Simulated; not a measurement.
# TlBi: how the settings move a single-point run

Question: which choices in the input matter for TlBi? The cell is built on a prototype (CsCl type) and needn't be the phase found in nature.

Method: reference: DFT, PBEsol, plane waves, PAW.

## (1) The structure to begin with

Symmetry: Pm-3m, No. 221, cubic system. The conventional cell has a = 3.953 Å, b = 3.953 Å, c = 3.953 Å, α = 90.00°, β = 90.00°, γ = 90.00°. Tl (site symmetry m-3m) is surrounded by 8 Bi at 3.42 Å. Bi (site symmetry m-3m) is surrounded by 8 Tl at 3.42 Å.

Structure file:

```cif
data_structure
_symmetry_space_group_name_H-M 'Pm-3m'
_symmetry_Int_Tables_number 221
_cell_length_a 3.9534
_cell_length_b 3.9534
_cell_length_c 3.9534
_cell_angle_alpha 90.000
_cell_angle_beta 90.000
_cell_angle_gamma 90.000
_cell_volume 61.79
loop_
_atom_site_label
_atom_site_type_symbol
_atom_site_symmetry_multiplicity
_atom_site_Wyckoff_symbol
_atom_site_fract_x
_atom_site_fract_y
_atom_site_fract_z
_atom_site_occupancy
Tl1 Tl 1 a 0.00000 0.00000 0.00000 1
Bi1 Bi 1 b 0.50000 0.50000 0.50000 1
```

## (2) Reference

input.yaml

```yaml
crystal:
  lattice:
    - [3.9533781935, 0.0, 0.0]
    - [0.0, 3.9533781935, 0.0]
    - [0.0, 0.0, 3.9533781935]
  atoms:
    - { symbol: Tl, position: [0.0, 0.0, 0.0] }
    - { symbol: Bi, position: [0.5, 0.5, 0.5] }
kpoints:
  mp_grid: { grid: [4, 4, 4] }
hamiltonian:
  xc: pbesol
scf:
  occupations: { method: fermi_dirac, width: 0.02 }
  n_extra_bands: 4
output:
  forces: true
  stress: true
  eigenvalues: true
```

On the command line:

```
dft run input.yaml --threads 4 --pin off --max-ram 3686MiB --backend cpu --events-out ev --progress --plain --runs-dir out
```

## (3) Again, with occupations.method gaussian, occupations.width 0.001

input.yaml, as its differences from that of step 2:

```diff
@@ -13,3 +13,3 @@
 scf:
-  occupations: { method: fermi_dirac, width: 0.02 }
+  occupations: { method: gaussian, width: 0.001 }
   n_extra_bands: 4
```

## (4) Variant: occupations.method gaussian, occupations.width 0.5

input.yaml, as its differences from that of step 2:

```diff
@@ -13,3 +13,3 @@
 scf:
-  occupations: { method: fermi_dirac, width: 0.02 }
+  occupations: { method: gaussian, width: 0.5 }
   n_extra_bands: 4
```

## (5) Changing settings: xc r2scan

input.yaml, as its differences from that of step 2:

```diff
@@ -11,3 +11,3 @@
 hamiltonian:
-  xc: pbesol
+  xc: r2scan
 scf:
```

**Question.** What will these runs give? Wanted: for each run, ending; energy change; pressure; gap; force.

**Answer**, as computed:

```
                                                    run     ending        energy change  pressure (GPa)  gap (eV)  force (eV/Å)  cycles   time
                                              reference  converged                    0            -2.5      0.00          0.00       6  1.1 s
1: occupations.method gaussian, occupations.width 0.001  converged  +0.5 meV/atom (σ→0)            -2.5      0.00          0.00       6  1.5 s
  2: occupations.method gaussian, occupations.width 0.5  converged  +1.9 meV/atom (σ→0)            -2.1      0.00          0.00       6  1.6 s
                                           3: xc r2scan  converged       not comparable            -0.3      0.00          0.00       7  2.7 s
```

Residual by cycle in the longest SCF loop of each run; runs are numbered as in the table. The quantity is the density residual dr2, in eV.

```
cycle  reference    run 1    run 2   run 3
    1    0.00759  0.00759     0.01  0.0328
    2    0.00143  0.00143  0.00364  0.0135
    3     1.2e-4   1.2e-4   3.6e-4  2.4e-4
    4     6.1e-6   6.1e-6   2.4e-5  6.8e-5
    5     3.4e-7   3.4e-7   6.4e-7  9.7e-6
    6     3.4e-9   3.3e-9   3.5e-8  3.9e-7
    7          -        -        -  6.3e-9
```

Of the converged runs whose energies compare with the reference's, «occupations.method gaussian, occupations.width 0.5» moves the energy most (+1.9 meV/atom) and «occupations.method gaussian, occupations.width 0.001» least (+0.5 meV/atom).

Time and hardware: 4 timed runs behind this (inputs of 2 atoms) took 1.1 to 2.7 s of wall time each, on 4 threads (processor not recorded). Among them: PBEsol single point, 1.1 s. The program was a development build.
